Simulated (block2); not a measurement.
# DMRG/STO-3G run of ICl (iodine monochloride), part 2 of 2

block2 0.5.4. Earlier steps stand in the parts before.

## (3) The doublet cation: a single-point energy at DMRG/STO-3G

job.py reads:

```python
import numpy as np
from pyscf import cc, dft, gto, lo, mcscf, mp, scf
from pyblock2._pyscf.ao2mo import integrals as itg
from pyblock2.driver.core import DMRGDriver, SymmetryTypes

geom = """
Cl     0.000000     0.000000     0.000000
I      0.000000     0.000000     2.306520
"""
mol = gto.M(
    atom=geom,
    basis="sto-3g",
    charge=1,
    spin=1,
    verbose=4,
)
print("basis functions = %d" % (mol.nao))
mf = scf.ROHF(mol)
mf.conv_tol = 1e-10
mf.max_cycle = 200
mf.kernel()
if not mf.converged:
    mf = mf.newton().run(mf.mo_coeff, mf.mo_occ)
print("SCF energy = %.10f" % (mf.e_tot))
ref = scf.UHF(mol).run(mf.make_rdm1(), conv_tol=1e-10)
pt = mp.MP2(ref, frozen=23).run()
mycc = cc.CCSD(ref, frozen=23)
mycc.max_cycle = 150
mycc.kernel()
print("E(MP2) = %.10f" % (pt.e_tot))
if mycc.converged:
    print("E(CCSD) = %.10f" % (mycc.e_tot))
    print(f"E(CCSD(T)) = {mycc.e_tot + mycc.ccsd_t():.10f}")
ks = dft.UKS(mol, xc="tpssh").set(conv_tol=1e-9, verbose=3).run(mf.make_rdm1())
if ks.converged:
    print("E(TPSSh) = %.8f" % (ks.e_tot))
ks = dft.UKS(mol, xc="pbe0").set(conv_tol=1e-9, verbose=3).run(mf.make_rdm1())
if ks.converged:
    print("E(PBE0) = %.8f" % (ks.e_tot))
ks = dft.UKS(mol, xc="hse06").set(conv_tol=1e-9, verbose=3).run(mf.make_rdm1())
if ks.converged:
    print(f"E(HSE06) = {ks.e_tot:.8f}")
ks = dft.UKS(mol, xc="pbe").set(conv_tol=1e-9, verbose=3).run(mf.make_rdm1())
if ks.converged:
    print("E(PBE) = %.8f" % (ks.e_tot))
ks = dft.UKS(mol, xc="tpss").set(conv_tol=1e-9, verbose=3).run(mf.make_rdm1())
if ks.converged:
    print("E(TPSS) = %.8f" % (ks.e_tot))
mo = mf.mo_coeff.copy()
for a, b in ((23, 34), (35, 36)):
    if b - a > 1:
        mo[:, a:b] = lo.Boys(mol, mo[:, a:b]).kernel()
mf.mo_coeff = mo
ncas, n_elec, spin, ecore, h1e, g2e, orb_sym = itg.get_rhf_integrals(mf, ncore=23, ncas=13, pg_symm=False, g2e_symm=1)
driver = DMRGDriver(scratch="./tmp", symm_type=SymmetryTypes.SU2, stack_mem=1500 << 20, n_threads=1)
idx = driver.orbital_reordering(h1e, g2e, method="fiedler")
print("orbital order:", idx.tolist())
h1e = h1e[np.ix_(idx, idx)]
g2e = g2e[np.ix_(idx, idx, idx, idx)]
orb_sym = np.array(orb_sym)[idx]
driver.initialize_system(n_sites=ncas, n_elec=n_elec, spin=spin, orb_sym=orb_sym)
mpo = driver.get_qc_mpo(h1e=h1e, g2e=g2e, ecore=ecore, iprint=0)
ket = driver.get_random_mps(tag="GS", bond_dim=50, nroots=1)
bond_dims = [50] * 4 + [75] * 3 + [100] * 2
noises = [0.0001] * 4 + [0.0001] * 3 + [1e-05] * 2 + [0]
thrds = [1e-07] * 9
e = driver.dmrg(mpo, ket, n_sweeps=15, tol=1e-06, bond_dims=bond_dims, noises=noises, thrds=thrds, iprint=2)
ms, dws, es = driver.get_dmrg_results()
print("discarded weight = %.3e" % (dws[-1]))
print(f"total energy = {e:.10f}")
csf, coef = driver.get_csf_coefficients(ket, cutoff=0.08, iprint=1)
print("leading coefficient squared = %.4f" % (np.max(np.abs(coef)) ** 2))
ci = mcscf.CASCI(mf, 13, (12, 11))
ci.fix_spin_(ss=0.75)
ci.fcisolver.conv_tol = 1e-10
ci.fcisolver.max_cycle = 200
ci.kernel()
print(f"FCI energy = {ci.e_tot:.10f}")
```

On the command line:

```console
python job.py
```

The log of the run:

```text
[INPUT] verbose = 4
[INPUT] num. atoms = 2
[INPUT] num. electrons = 69
[INPUT] charge = 1
[INPUT] spin (= nelec alpha-beta = 2S) = 1
[INPUT] symmetry False subgroup None
[INPUT] Mole.unit = angstrom
[INPUT] Symbol           X                Y                Z      unit          X                Y                Z       unit  Magmom
[INPUT]  1 Cl     0.000000000000   0.000000000000   0.000000000000 AA    0.000000000000   0.000000000000   0.000000000000 Bohr   0.0
[INPUT]  2 I      0.000000000000   0.000000000000   2.306520000000 AA    0.000000000000   0.000000000000   4.358691100832 Bohr   0.0

nuclear repulsion = 206.713432807398
number of shells = 16
number of NR pGTOs = 108
number of NR cGTOs = 36
basis = sto-3g
ecp = {}
CPU time:         0.42
basis functions = 36

******** <class 'pyscf.scf.rohf.ROHF'> ********
method = ROHF
initial guess = minao
damping factor = 0
level_shift factor = 0
DIIS = <class 'pyscf.scf.diis.CDIIS'>
diis_start_cycle = 1
diis_space = 8
diis_damp = 0
SCF conv_tol = 1e-10
SCF conv_tol_grad = None
SCF max_cycles = 200
direct_scf = True
direct_scf_tol = 1e-13
chkfile to save SCF result = tmprmvtyq8i
max_memory 1800 MB (current use 110 MB)
num. doubly occ = 34  num. singly occ = 1
Set gradient conv threshold to 1e-05
init E= -7282.7935575367
[... the frontier-level lines of each cycle are left out ...]
cycle= 1 E= -7304.91546279826  delta_E= -22.1  |g|= 0.22  |ddm|= 1.75
cycle= 2 E= -7304.94998702769  delta_E= -0.0345  |g|= 0.105  |ddm|= 0.673
cycle= 3 E= -7304.95827620454  delta_E= -0.00829  |g|= 0.0324  |ddm|= 0.188
cycle= 4 E= -7304.96201379484  delta_E= -0.00374  |g|= 0.0275  |ddm|= 0.175
cycle= 5 E= -7304.96362889628  delta_E= -0.00162  |g|= 0.0123  |ddm|= 0.325
cycle= 6 E= -7304.96420325347  delta_E= -0.000574  |g|= 0.00263  |ddm|= 0.131
cycle= 7 E= -7304.96423203146  delta_E= -2.88e-05  |g|= 5.07e-05  |ddm|= 0.0239
cycle= 8 E= -7304.96423203611  delta_E= -4.65e-09  |g|= 6.23e-06  |ddm|= 0.000328
cycle= 9 E= -7304.96423203621  delta_E= -9.64e-11  |g|= 3.71e-07  |ddm|= 4.37e-05
Extra cycle  E= -7304.9642320362  delta_E= 9.09e-12  |g|= 1.01e-07  |ddm|= 1.01e-06
converged SCF energy = -7304.9642320362
SCF energy = -7304.9642320362

******** <class 'pyscf.scf.uhf.UHF'> ********
method = UHF
initial guess = minao
damping factor = 0
level_shift factor = 0
DIIS = <class 'pyscf.scf.diis.CDIIS'>
diis_start_cycle = 1
diis_space = 8
diis_damp = 0
SCF conv_tol = 1e-10
SCF conv_tol_grad = None
SCF max_cycles = 50
direct_scf = True
direct_scf_tol = 1e-13
chkfile to save SCF result = tmph9_ubi9b
max_memory 1800 MB (current use 117 MB)
number electrons alpha = 35  beta = 34
Set gradient conv threshold to 1e-05
init E= -7304.9642320362
cycle= 1 E= -7304.96464248091  delta_E= -0.00041  |g|= 0.00817  |ddm|= 0.038
cycle= 2 E= -7304.96479633884  delta_E= -0.000154  |g|= 0.00557  |ddm|= 0.0232
cycle= 3 E= -7304.9649585194  delta_E= -0.000162  |g|= 0.00326  |ddm|= 0.0388
cycle= 4 E= -7304.96508412988  delta_E= -0.000126  |g|= 0.000522  |ddm|= 0.0712
cycle= 5 E= -7304.96508555185  delta_E= -1.42e-06  |g|= 8.85e-05  |ddm|= 0.00682
cycle= 6 E= -7304.96508557393  delta_E= -2.21e-08  |g|= 1.92e-05  |ddm|= 0.000661
cycle= 7 E= -7304.96508557519  delta_E= -1.25e-09  |g|= 8.35e-06  |ddm|= 9.1e-05
cycle= 8 E= -7304.96508557558  delta_E= -3.9e-10  |g|= 3.1e-06  |ddm|= 6.03e-05
cycle= 9 E= -7304.96508557563  delta_E= -5.28e-11  |g|= 1.35e-07  |ddm|= 3.54e-05
Extra cycle  E= -7304.96508557563  delta_E= -4.55e-12  |g|= 5.69e-08  |ddm|= 3.62e-07
converged SCF energy = -7304.96508557563  <S^2> = 0.76289561  2S+1 = 2.0128543

******** <class 'pyscf.mp.ump2.UMP2'> ********
nocc = (np.int64(12), np.int64(11)), nmo = (13, 13)
frozen orbitals 23
max_memory 1800 MB (current use 128 MB)
E(UMP2) = -7304.98590079434  E_corr = -0.0208152187039272
E(SCS-UMP2) = -7304.98814146506  E_corr = -0.0230558894289281
E_corr(same-spin) = -0.00221812271052056
E_corr(oppo-spin) = -0.0185970959934066

******** <class 'pyscf.cc.uccsd.UCCSD'> ********
CC2 = 0
CCSD nocc = (np.int64(12), np.int64(11)), nmo = (13, 13)
frozen orbitals 23
max_cycle = 150
direct = 0
conv_tol = 1e-07
conv_tol_normt = 1e-06
diis_space = 6
diis_start_cycle = 0
diis_start_energy_diff = 1e+09
max_memory 1800 MB (current use 128 MB)
Init t2, MP2 energy = -0.0208152188475674
Init E_corr(UCCSD) = -0.020815218847573
cycle = 1  E_corr(UCCSD) = -0.0264424875218266  dE = -0.00562726867  norm(t1,t2) = 0.0597332
cycle = 2  E_corr(UCCSD) = -0.0289691146756147  dE = -0.00252662715  norm(t1,t2) = 0.0384332
cycle = 3  E_corr(UCCSD) = -0.0328436985538032  dE = -0.00387458388  norm(t1,t2) = 0.0278217
cycle = 4  E_corr(UCCSD) = -0.0330835335094316  dE = -0.000239834956  norm(t1,t2) = 0.0107968
cycle = 5  E_corr(UCCSD) = -0.0332671904604721  dE = -0.000183656951  norm(t1,t2) = 0.00246247
cycle = 6  E_corr(UCCSD) = -0.0333308736233481  dE = -6.36831629e-05  norm(t1,t2) = 0.00138025
cycle = 7  E_corr(UCCSD) = -0.0332504617038268  dE = 8.04119195e-05  norm(t1,t2) = 0.000693848
cycle = 8  E_corr(UCCSD) = -0.0332792228405232  dE = -2.87611367e-05  norm(t1,t2) = 0.000258291
cycle = 9  E_corr(UCCSD) = -0.0332793327412408  dE = -1.09900718e-07  norm(t1,t2) = 9.65561e-05
cycle = 10  E_corr(UCCSD) = -0.033276955965837  dE = 2.3767754e-06  norm(t1,t2) = 4.71357e-05
cycle = 11  E_corr(UCCSD) = -0.0332768820465757  dE = 7.39192613e-08  norm(t1,t2) = 8.89946e-06
cycle = 12  E_corr(UCCSD) = -0.0332771221231408  dE = -2.40076565e-07  norm(t1,t2) = 4.07945e-06
cycle = 13  E_corr(UCCSD) = -0.0332771397021156  dE = -1.75789748e-08  norm(t1,t2) = 1.1209e-06
[... 27 lines left out ...]
converged SCF energy = -7307.27778252089  <S^2> = 0.75040338  2S+1 = 2.0004033
[... 59 lines left out ...]
converged SCF energy = -7307.39939742666  <S^2> = 0.75025638  2S+1 = 2.0002564
[... 48 lines left out ...]
 --> Site =    3-   4 .. Mmps =   31 Ndav =  19 E =  -7304.8960144477 Error = 1.34e-20 FLOPS = 5.19e+08 Tdav = 0.00 T = 0.04
[... 3 lines left out ...]
 --> Site =    7-   8 .. Mmps =   50 Ndav =   9 E =  -7304.9988265853 Error = 2.18e-17 FLOPS = 2.16e+09 Tdav = 0.00 T = 0.03
[... 3 lines left out ...]
 --> Site =   11-  12 .. Mmps =   13 Ndav =   1 E =  -7304.9988419290 Error = 1.48e-20 FLOPS = 3.03e+08 Tdav = 0.00 T = 0.00
[... 12 lines left out ...]
 <-- Site =    8-   9 .. Mmps =   39 Ndav =   1 E =  -7304.9988419290 Error = 2.52e-21 FLOPS = 2.12e+09 Tdav = 0.00 T = 0.02
[... 3 lines left out ...]
 <-- Site =    4-   5 .. Mmps =   50 Ndav =   6 E =  -7304.9989361778 Error = 1.81e-12 FLOPS = 4.38e+09 Tdav = 0.00 T = 0.03
[... 3 lines left out ...]
 <-- Site =    0-   1 .. Mmps =   24 Ndav =   1 E =  -7304.9995883796 Error = 8.14e-22 FLOPS = 7.03e+08 Tdav = 0.00 T = 0.00
[... 12 lines left out ...]
 --> Site =    3-   4 .. Mmps =   40 Ndav =   1 E =  -7304.9995883796 Error = 9.22e-22 FLOPS = 2.23e+09 Tdav = 0.00 T = 0.02
[... 3 lines left out ...]
 --> Site =    7-   8 .. Mmps =   50 Ndav =   1 E =  -7304.9995888891 Error = 1.08e-14 FLOPS = 2.36e+09 Tdav = 0.00 T = 0.03
[... 3 lines left out ...]
 --> Site =   11-  12 .. Mmps =   13 Ndav =   1 E =  -7304.9995888891 Error = 7.99e-21 FLOPS = 3.14e+08 Tdav = 0.00 T = 0.00
[... 12 lines left out ...]
 <-- Site =    8-   9 .. Mmps =   39 Ndav =   1 E =  -7304.9995888891 Error = 9.91e-22 FLOPS = 1.84e+09 Tdav = 0.00 T = 0.02
[... 3 lines left out ...]
 <-- Site =    4-   5 .. Mmps =   50 Ndav =   1 E =  -7304.9995888891 Error = 1.03e-12 FLOPS = 2.70e+09 Tdav = 0.00 T = 0.03
[... 3 lines left out ...]
 <-- Site =    0-   1 .. Mmps =   24 Ndav =   1 E =  -7304.9995888891 Error = 8.51e-22 FLOPS = 6.72e+08 Tdav = 0.00 T = 0.00
[... 12 lines left out ...]
 --> Site =    3-   4 .. Mmps =   41 Ndav =   1 E =  -7304.9995888891 Error = 3.81e-22 FLOPS = 2.15e+09 Tdav = 0.00 T = 0.02
[... 3 lines left out ...]
 --> Site =    7-   8 .. Mmps =   66 Ndav =   1 E =  -7304.9995888891 Error = 5.50e-23 FLOPS = 3.26e+09 Tdav = 0.00 T = 0.03
[... 3 lines left out ...]
 --> Site =   11-  12 .. Mmps =   12 Ndav =   1 E =  -7304.9995888891 Error = 5.19e-21 FLOPS = 3.35e+08 Tdav = 0.00 T = 0.00
[... 12 lines left out ...]
 <-- Site =    8-   9 .. Mmps =   39 Ndav =   1 E =  -7304.9995888891 Error = 9.89e-22 FLOPS = 2.57e+09 Tdav = 0.00 T = 0.02
[... 3 lines left out ...]
 <-- Site =    4-   5 .. Mmps =   75 Ndav =   1 E =  -7304.9995888891 Error = 1.25e-17 FLOPS = 2.99e+09 Tdav = 0.00 T = 0.03
[... 3 lines left out ...]
 <-- Site =    0-   1 .. Mmps =   25 Ndav =   1 E =  -7304.9995888891 Error = 5.43e-21 FLOPS = 5.38e+08 Tdav = 0.00 T = 0.00
[... 12 lines left out ...]
 --> Site =    3-   4 .. Mmps =   40 Ndav =   1 E =  -7304.9995888891 Error = 9.56e-22 FLOPS = 2.17e+09 Tdav = 0.00 T = 0.02
[... 3 lines left out ...]
 --> Site =    7-   8 .. Mmps =   68 Ndav =   1 E =  -7304.9995888891 Error = 3.19e-21 FLOPS = 2.73e+09 Tdav = 0.00 T = 0.03
[... 3 lines left out ...]
 --> Site =   11-  12 .. Mmps =   12 Ndav =   1 E =  -7304.9995888891 Error = 1.42e-21 FLOPS = 3.20e+08 Tdav = 0.00 T = 0.00
[... 12 lines left out ...]
 <-- Site =    8-   9 .. Mmps =   38 Ndav =   1 E =  -7304.9995888891 Error = 2.00e-21 FLOPS = 2.17e+09 Tdav = 0.00 T = 0.02
[... 2 lines left out ...]
 <-- Site =    5-   6 .. Mmps =   74 Ndav =   1 E =  -7304.9995888891 Error = 7.54e-21 FLOPS = 2.93e+09 Tdav = 0.00 T = 0.10
 <-- Site =    4-   5 .. Mmps =   80 Ndav =   1 E =  -7304.9995888891 Error = 3.13e-21 FLOPS = 2.65e+09 Tdav = 0.00 T = 0.03
 <-- Site =    3-   4 .. Mmps =   79 Ndav =   1 E =  -7304.9995888891 Error = 1.97e-21 FLOPS = 2.47e+09 Tdav = 0.00 T = 0.03
 <-- Site =    2-   3 .. Mmps =   74 Ndav =   1 E =  -7304.9995888891 Error = 2.37e-21 FLOPS = 2.32e+09 Tdav = 0.00 T = 0.02
 <-- Site =    1-   2 .. Mmps =   50 Ndav =   1 E =  -7304.9995888891 Error = 2.18e-22 FLOPS = 1.78e+09 Tdav = 0.00 T = 0.01
 <-- Site =    0-   1 .. Mmps =   24 Ndav =   1 E =  -7304.9995888891 Error = 9.92e-22 FLOPS = 6.71e+08 Tdav = 0.00 T = 0.00
[... 6 lines left out ...]
 | Teff = 0.300 | Tprt = 0.007 | Teig = 0.007 | Tblk = 0.334 | Tmve = 0.021 | Tdm = 0.001 | Tsplt = 0.004 | Tsvd = 0.000 | Torth = 0.000

Sweep =    8 | Direction =  forward | Bond dimension =  100 | Noise =  1.00e-05 | Dav threshold =  1.00e-07
 --> Site =    0-   1 .. Mmps =    4 Ndav =   1 E =  -7304.9995888891 Error = 0.00e+00 FLOPS = 6.71e+08 Tdav = 0.00 T = 0.00
 --> Site =    1-   2 .. Mmps =   11 Ndav =   1 E =  -7304.9995888891 Error = 0.00e+00 FLOPS = 1.93e+09 Tdav = 0.00 T = 0.01
 --> Site =    2-   3 .. Mmps =   24 Ndav =   1 E =  -7304.9995888891 Error = 0.00e+00 FLOPS = 2.54e+09 Tdav = 0.00 T = 0.01
 --> Site =    3-   4 .. Mmps =   41 Ndav =   1 E =  -7304.9995888891 Error = 6.47e-29 FLOPS = 2.70e+09 Tdav = 0.00 T = 0.02
 --> Site =    4-   5 .. Mmps =   52 Ndav =   1 E =  -7304.9995888891 Error = 2.67e-23 FLOPS = 3.12e+09 Tdav = 0.00 T = 0.03
 --> Site =    5-   6 .. Mmps =   64 Ndav =   1 E =  -7304.9995888891 Error = 1.37e-21 FLOPS = 2.73e+09 Tdav = 0.00 T = 0.10
 --> Site =    6-   7 .. Mmps =   67 Ndav =   1 E =  -7304.9995888891 Error = 1.75e-21 FLOPS = 2.83e+09 Tdav = 0.00 T = 0.10
 --> Site =    7-   8 .. Mmps =   68 Ndav =   1 E =  -7304.9995888891 Error = 4.32e-23 FLOPS = 3.03e+09 Tdav = 0.00 T = 0.03
 --> Site =    8-   9 .. Mmps =   61 Ndav =   1 E =  -7304.9995888891 Error = 3.41e-21 FLOPS = 2.52e+09 Tdav = 0.00 T = 0.02
 --> Site =    9-  10 .. Mmps =   50 Ndav =   1 E =  -7304.9995888891 Error = 2.50e-21 FLOPS = 1.73e+09 Tdav = 0.00 T = 0.02
 --> Site =   10-  11 .. Mmps =   36 Ndav =   1 E =  -7304.9995888891 Error = 1.42e-21 FLOPS = 1.11e+09 Tdav = 0.00 T = 0.01
 --> Site =   11-  12 .. Mmps =   13 Ndav =   1 E =  -7304.9995888891 Error = 3.66e-21 FLOPS = 3.02e+08 Tdav = 0.00 T = 0.00
Time elapsed =      3.090 | E =   -7304.9995888891 | DE = 8.53e-14 | DW = 3.65563e-21
Time sweep =        0.356 | 16.5 MFLOP/SWP
 | Dmem = 1.34 MB (0%) | Imem = 25.2 KB (97%) | Hmem = 18.5 MB | Wmem = 5.13 KB | Pmem = 132 KB
 | Tread = 0.012 | Twrite = 0.007 | Tfpread = 0.011 | Tfpwrite = 0.006 | Tmporead = 0.000
 | data = 4.73 MB | cpsd = 3.67 MB | Tasync = 0.000
 | Trot = 0.007 | Tctr = 0.000 | Tint = 0.000 | Tmid = 0.000 | Tdctr = 0.006 | Tdiag = 0.002 | Tinfo = 0.004
 | Teff = 0.306 | Tprt = 0.005 | Teig = 0.006 | Tblk = 0.336 | Tmve = 0.019 | Tdm = 0.001 | Tsplt = 0.003 | Tsvd = 0.000 | Torth = 0.000

Sweep =    9 | Direction = backward | Bond dimension =  100 | Noise =  0.00e+00 | Dav threshold =  1.00e-07
 <-- Site =   11-  12 .. Mmps =    3 Ndav =   1 E =  -7304.9995888891 Error = 0.00e+00 FLOPS = 1.95e+08 Tdav = 0.00 T = 0.00
 <-- Site =   10-  11 .. Mmps =    8 Ndav =   1 E =  -7304.9995888891 Error = 2.47e-32 FLOPS = 1.13e+09 Tdav = 0.00 T = 0.01
 <-- Site =    9-  10 .. Mmps =   14 Ndav =   1 E =  -7304.9995888891 Error = 5.79e-30 FLOPS = 1.90e+09 Tdav = 0.00 T = 0.01
 <-- Site =    8-   9 .. Mmps =   21 Ndav =   1 E =  -7304.9995888891 Error = 2.21e-27 FLOPS = 2.31e+09 Tdav = 0.00 T = 0.02
 <-- Site =    7-   8 .. Mmps =   23 Ndav =   1 E =  -7304.9995888891 Error = 1.30e-21 FLOPS = 2.89e+09 Tdav = 0.00 T = 0.02
 <-- Site =    6-   7 .. Mmps =   23 Ndav =   1 E =  -7304.9995888891 Error = 4.28e-24 FLOPS = 2.65e+09 Tdav = 0.00 T = 0.08
 <-- Site =    5-   6 .. Mmps =   22 Ndav =   1 E =  -7304.9995888891 Error = 8.64e-23 FLOPS = 2.76e+09 Tdav = 0.00 T = 0.05
 <-- Site =    4-   5 .. Mmps =   22 Ndav =   1 E =  -7304.9995888891 Error = 1.12e-20 FLOPS = 2.52e+09 Tdav = 0.00 T = 0.02
 <-- Site =    3-   4 .. Mmps =   24 Ndav =   1 E =  -7304.9995888891 Error = 4.94e-21 FLOPS = 1.86e+09 Tdav = 0.00 T = 0.01
 <-- Site =    2-   3 .. Mmps =   21 Ndav =   1 E =  -7304.9995888891 Error = 1.92e-21 FLOPS = 1.32e+09 Tdav = 0.00 T = 0.01
 <-- Site =    1-   2 .. Mmps =   12 Ndav =   1 E =  -7304.9995888891 Error = 2.63e-21 FLOPS = 4.98e+08 Tdav = 0.00 T = 0.00
 <-- Site =    0-   1 .. Mmps =    7 Ndav =   1 E =  -7304.9995888891 Error = 7.06e-23 FLOPS = 6.89e+07 Tdav = 0.00 T = 0.00
Time elapsed =      3.325 | E =   -7304.9995888891 | DE = 0.00e+00 | DW = 1.11829e-20
Time sweep =        0.235 | 10.0 MFLOP/SWP
 | Dmem = 1.14 MB (0%) | Imem = 25.2 KB (97%) | Hmem = 12.0 MB | Wmem = 4.30 KB | Pmem = 0 B
 | Tread = 0.005 | Twrite = 0.002 | Tfpread = 0.005 | Tfpwrite = 0.001 | Tmporead = 0.000
 | data = 665 KB | cpsd = 513 KB | Tasync = 0.000
 | Trot = 0.003 | Tctr = 0.000 | Tint = 0.000 | Tmid = 0.000 | Tdctr = 0.001 | Tdiag = 0.002 | Tinfo = 0.002
 | Teff = 0.206 | Tprt = 0.000 | Teig = 0.005 | Tblk = 0.226 | Tmve = 0.008 | Tdm = 0.000 | Tsplt = 0.001 | Tsvd = 0.000 | Torth = 0.000

discarded weight = 1.118e-20
total energy = -7304.9995888891
DTRIE T =      0.001
Number of CSF =          5 (cutoff =      0.08)
Sum of weights of included CSF =    0.974289012643097

CSF          0 22220-2222222  =   -0.957513499484658
CSF          1 22-2022222222  =    0.164146484997094
CSF          2 22-+-22222222  =    0.120302223476512
CSF          3 22202-2222222  =    0.092174242425865
CSF          4 22-2+2-222222  =   -0.086856931045624
leading coefficient squared = 0.9168

******** <class 'pyscf.mcscf.casci.CASCI'> ********
CAS (12e+11e, 13o), ncore = 23, nvir = 0
natorb = False
canonicalization = True
sorting_mo_energy = False
max_memory 1800 MB (current use 323 MB)
******** <class 'pyscf.fci.addons.SpinPenaltyFCISolver'> ********
max. cycles = 200
conv_tol = 1e-10
davidson only = True
linear dependence = 1e-12
level shift = 0.001
max iter space = 12
max_memory 1800 MB
nroots = 1
pspace_size = 400
spin = None
Density matrix diagonal elements [1.99998738 1.99998837 1.99890732 1.99999938 1.99999939 1.98431695
 1.98086632 1.99886256 1.95741853 1.9442459  1.9989149  1.05483776
 0.08165525]
CASCI converged
CASCI E = -7304.99958894875  E(CI) = -152.044977440440  S^2 = 0.7500000
FCI energy = -7304.9995889487
```

It took 26 s on 1 thread of Intel Xeon Platinum 8488C (Sapphire Rapids), shared host; peak memory 0.3 GiB.

## (4) Results

What follows sums up all 2 parts.

Level: DMRG/STO-3G, 23 core orbitals frozen.

```
                                          quantity           value
                  run 1, DMRG/STO-3G: total energy  -7305.28944 Eh
run 1, DMRG/STO-3G: T1 diagnostic of the CCSD step           0.004
                      doublet cation: total energy  -7304.99959 Eh
vertical ionisation energy (to the doublet cation)        7.887 eV
```

In words: The vertical ionisation energy comes to 7.89 eV (182 kcal/mol). In a minimal basis such a difference can be off by several eV, whatever the method. Relativity is left out (run 1, DMRG/STO-3G) although the molecule holds a heavy atom. Relativity is left out (doublet cation) although the molecule holds a heavy atom.
